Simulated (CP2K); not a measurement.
# C2H7NSSn (SMILES C/N=[CH]/[SnH2][SH]): MNDO

What is the energy difference between two shapes of C2H7NSSn at MNDO? 

The calculation is run with CP2K 2026.2.

1 further run of the same task is left out (set aside as unsound or not needed).

## Step 1: The molecule

The species is C2H7NSSn (12 atoms), meant as a singlet with charge 0. As SMILES, `C/N=[CH]/[SnH2][SH]`. The shape comes from a force field and isn't a relaxed structure. This is one conformer, not always the lowest.

Bond lengths: C1–N2 1.403 Å, N2–C3 1.305 Å, C3–Sn4 2.147 Å, Sn4–S5 2.451 Å, C1–H6 1.157 Å, C1–H7 1.088 Å, C1–H8 1.121 Å, C3–H9 1.055 Å, Sn4–H10 1.791 Å, Sn4–H11 1.666 Å, S5–H12 1.401 Å. Some angles: C1–N2–C3 123.2°, N2–C3–Sn4 117.3°, C3–Sn4–S5 107.2°, N2–C1–H6 111.4°, N2–C1–H7 113.8°, N2–C1–H8 110.2°, N2–C3–H9 119.0°, Sn4–C3–H9 123.5°, C3–Sn4–H10 106.3°, C3–Sn4–H11 111.9°.

## Step 2: A single-point energy at MNDO

molecule.xyz reads:

```xyz
12

C     -0.210100     1.221900     2.114500
N      0.240800     0.245900     1.212600
C     -0.092000     0.230300    -0.048900
Sn     0.791800    -1.287700    -1.283000
S     -0.087200    -0.983100    -3.550200
H      0.077400     2.286100     1.762400
H      0.159400     1.086400     3.128600
H     -1.330300     1.250800     2.125500
H     -0.706600     1.000800    -0.425200
H      0.188700    -2.855800    -0.662100
H      2.456700    -1.227700    -1.245200
H     -1.411700    -1.023100    -3.095000
```

calc.inp reads:

```
&GLOBAL
   PROJECT_NAME calc
   RUN_TYPE ENERGY
   PRINT_LEVEL MEDIUM
&END GLOBAL
&FORCE_EVAL
   METHOD QUICKSTEP
   &DFT
      ! Quickstep
      &QS
         METHOD MNDO
         EPS_DEFAULT 1.0E-10
         &SE
            &COULOMB
               CUTOFF [angstrom] 50
               RC_RANGE [angstrom] 0
            &END COULOMB
            &EXCHANGE
               CUTOFF [angstrom] 50
               RC_RANGE [angstrom] 0
            &END EXCHANGE
         &END SE
      &END QS
      ! isolated system
      &POISSON
         PERIODIC NONE
         POISSON_SOLVER ANALYTIC
      &END POISSON
      ! SCF settings
      &SCF
         SCF_GUESS ATOMIC
         EPS_SCF 1.0E-07
         MAX_SCF 150
         ADDED_MOS 2
         &DIAGONALIZATION
            ALGORITHM STANDARD
         &END DIAGONALIZATION
         &MIXING
            METHOD DIRECT_P_MIXING
            ALPHA 0.4
         &END MIXING
      &END SCF
      &PRINT
         &MOMENTS
            PERIODIC F
            REFERENCE COM
            MAX_MOMENT 1
         &END MOMENTS
         &MO ON
            ENERGIES T
            OCCUPATION_NUMBERS T
            NDIGITS 6
            &EACH
               QS_SCF 0
            &END EACH
            ADD_LAST NUMERIC
         &END MO
         &HIRSHFELD OFF
         &END HIRSHFELD
      &END PRINT
   &END DFT
   &SUBSYS
      &CELL
         ABC 15.9 17.1 18.7
         PERIODIC NONE
      &END CELL
      &TOPOLOGY
         COORD_FILE_NAME molecule.xyz
         COORD_FILE_FORMAT XYZ
         &CENTER_COORDINATES
         &END CENTER_COORDINATES
      &END TOPOLOGY
   &END SUBSYS
&END FORCE_EVAL
```

Run with:

```sh
$ OMP_NUM_THREADS=1 cp2k.psmp calc.inp > calc.out
```

The program printed:

```text
CP2K| version string:                                       CP2K version 2026.2
[...]
 GLOBAL| Method name                                                        CP2K
[...]
 GLOBAL| Run type                                                         ENERGY
[...]
                             - Atoms:                                         12
[...]
                             - Spherical basis functions:                     27
[...]
 Number of electrons:                                                         30
[...]
     1 P_Mix/Diag. 0.40E+00    0.0     0.83848063       -25.1219081432 -2.51E+01
[...]
    25 DIIS/Diag.  0.88E-07    0.0     0.00000009       -32.4828881489 -7.11E-14
  *** SCF run converged in    25 steps ***
  Core-core repulsion energy [eV]:                           1888.02360594400534
  Core Hamiltonian energy [eV]:                             -1370.33687458672580
  Two-electron integral energy [eV]:                        -2803.18213909444830
  Electronic energy [eV]:                                   -2771.92794413394995
  Total energy [eV]:                                         -883.90433818994461
  Atomic reference energy [eV]:                               886.79472179538573
  Heat of formation [kcal/mol]:                                66.65383466678193
[...]
 SE_DIPOLE| Moment [Debye]          1.08647470      -0.59124111      -0.31505107
 SE_DIPOLE| Derivative [a.u.]       0.00000000       0.00000000       0.00000000
 ENERGY| Total FORCE_EVAL ( QS ) energy [hartree]            -32.482888148923642
[...]
```

Wall time 0.28 s (1 thread of Arm Neoverse V1, shared host).

## Step 3: The distorted shape, same level

molecule.xyz reads:

```xyz
12

C     -0.205013     1.212472     2.119974
N      0.242667     0.276258     1.209490
C     -0.064237     0.229768    -0.082923
Sn     0.746686    -1.241031    -1.289300
S     -0.066135    -0.965180    -3.572965
H      0.080221     2.280523     1.790936
H      0.160977     1.081347     3.146632
H     -1.320729     1.244426     2.117200
H     -0.726263     1.046029    -0.433363
H      0.206462    -2.870633    -0.657878
H      2.445021    -1.191226    -1.244680
H     -1.423132    -1.021237    -3.110875
```

qs.inp reads:

```
&GLOBAL
   PROJECT_NAME qs
   RUN_TYPE ENERGY
   PRINT_LEVEL MEDIUM
&END GLOBAL

&FORCE_EVAL
   METHOD Quickstep
   &DFT
      &QS
         METHOD MNDO
         EPS_DEFAULT 1.0E-10
         &SE
            &COULOMB
               CUTOFF [angstrom] 50
               RC_RANGE [angstrom] 0
            &END COULOMB
            &EXCHANGE
               CUTOFF [angstrom] 50
               RC_RANGE [angstrom] 0
            &END EXCHANGE
         &END SE
      &END QS
      &POISSON
         PERIODIC NONE
         POISSON_SOLVER ANALYTIC
      &END POISSON
      &SCF
         SCF_GUESS ATOMIC
         EPS_SCF 1.0E-07
         MAX_SCF 150
         ADDED_MOS 2
         &DIAGONALIZATION
            ALGORITHM STANDARD
         &END DIAGONALIZATION
         &MIXING
            METHOD DIRECT_P_MIXING
            ALPHA 0.4
         &END MIXING
      &END SCF
      ! extra output
      &PRINT
         &MOMENTS
            PERIODIC F
            REFERENCE COM
            MAX_MOMENT 1
         &END MOMENTS
         &MO ON
            ENERGIES T
            OCCUPATION_NUMBERS T
            NDIGITS 6
            &EACH
               QS_SCF 0
            &END EACH
            ADD_LAST NUMERIC
         &END MO
         &HIRSHFELD OFF
         &END HIRSHFELD
      &END PRINT
   &END DFT
   ! structure
   &SUBSYS
      ! vacuum box
      &CELL
         ABC 15.9 17.2 18.7
         PERIODIC NONE
      &END CELL
      &TOPOLOGY
         COORD_FILE_NAME molecule.xyz
         COORD_FILE_FORMAT XYZ
         &CENTER_COORDINATES
         &END CENTER_COORDINATES
      &END TOPOLOGY
   &END SUBSYS
&END FORCE_EVAL
```

Run with:

```sh
$ OMP_NUM_THREADS=1 cp2k.psmp qs.inp > qs.out
```

The program printed:

```text
CP2K| version string:                                       CP2K version 2026.2
[...]
 GLOBAL| Method name                                                        CP2K
[...]
 GLOBAL| Run type                                                         ENERGY
[...]
                             - Atoms:                                         12
[...]
                             - Spherical basis functions:                     27
[...]
 Number of electrons:                                                         30
[...]
     1 P_Mix/Diag. 0.40E+00    0.0     0.83670685       -25.1593208759 -2.52E+01
[...]
    26 DIIS/Diag.  0.40E-07    0.0     0.00000007       -32.4732006188  0.00E+00
  *** SCF run converged in    26 steps ***
  Core-core repulsion energy [eV]:                           1886.64513509808239
  Core Hamiltonian energy [eV]:                             -1369.18966801847660
  Two-electron integral energy [eV]:                        -2802.19238833808777
  Electronic energy [eV]:                                   -2770.28586218752071
  Total energy [eV]:                                         -883.64072708943820
  Atomic reference energy [eV]:                               886.79472179538573
  Heat of formation [kcal/mol]:                                72.73285154066973
[...]
 SE_DIPOLE| Moment [Debye]          1.21225585      -0.46923940      -0.12610388
 SE_DIPOLE| Derivative [a.u.]       0.00000000       0.00000000       0.00000000
 ENERGY| Total FORCE_EVAL ( QS ) energy [hartree]            -32.473200618811390
[...]
```

Wall time 0.28 s (1 thread of Arm Neoverse V1, shared host).

## Step 4: What came out

At MNDO:

| quantity | value |
| --- | --- |
| first shape: total energy | -32.48289 Eh |
| first shape: dipole moment | 1.28 D |
| first shape: HOMO energy | -9.89 eV |
| first shape: LUMO energy | -1.78 eV |
| first shape: HOMO–LUMO gap | 8.11 eV |
| first shape: heat of formation | 66.7 kcal/mol |
| distorted shape: total energy | -32.47320 Eh |
| distorted shape: dipole moment | 1.31 D |
| distorted shape: HOMO energy | -9.94 eV |
| distorted shape: LUMO energy | -1.82 eV |
| distorted shape: HOMO–LUMO gap | 8.13 eV |
| distorted shape: heat of formation | 72.7 kcal/mol |
| energy change with the atoms displaced | 0.264 eV |

With the atoms displaced the energy rises by 0.26 eV (25.4 kJ/mol). The first shape isn't relaxed at this level, so the change isn't measured from a minimum.
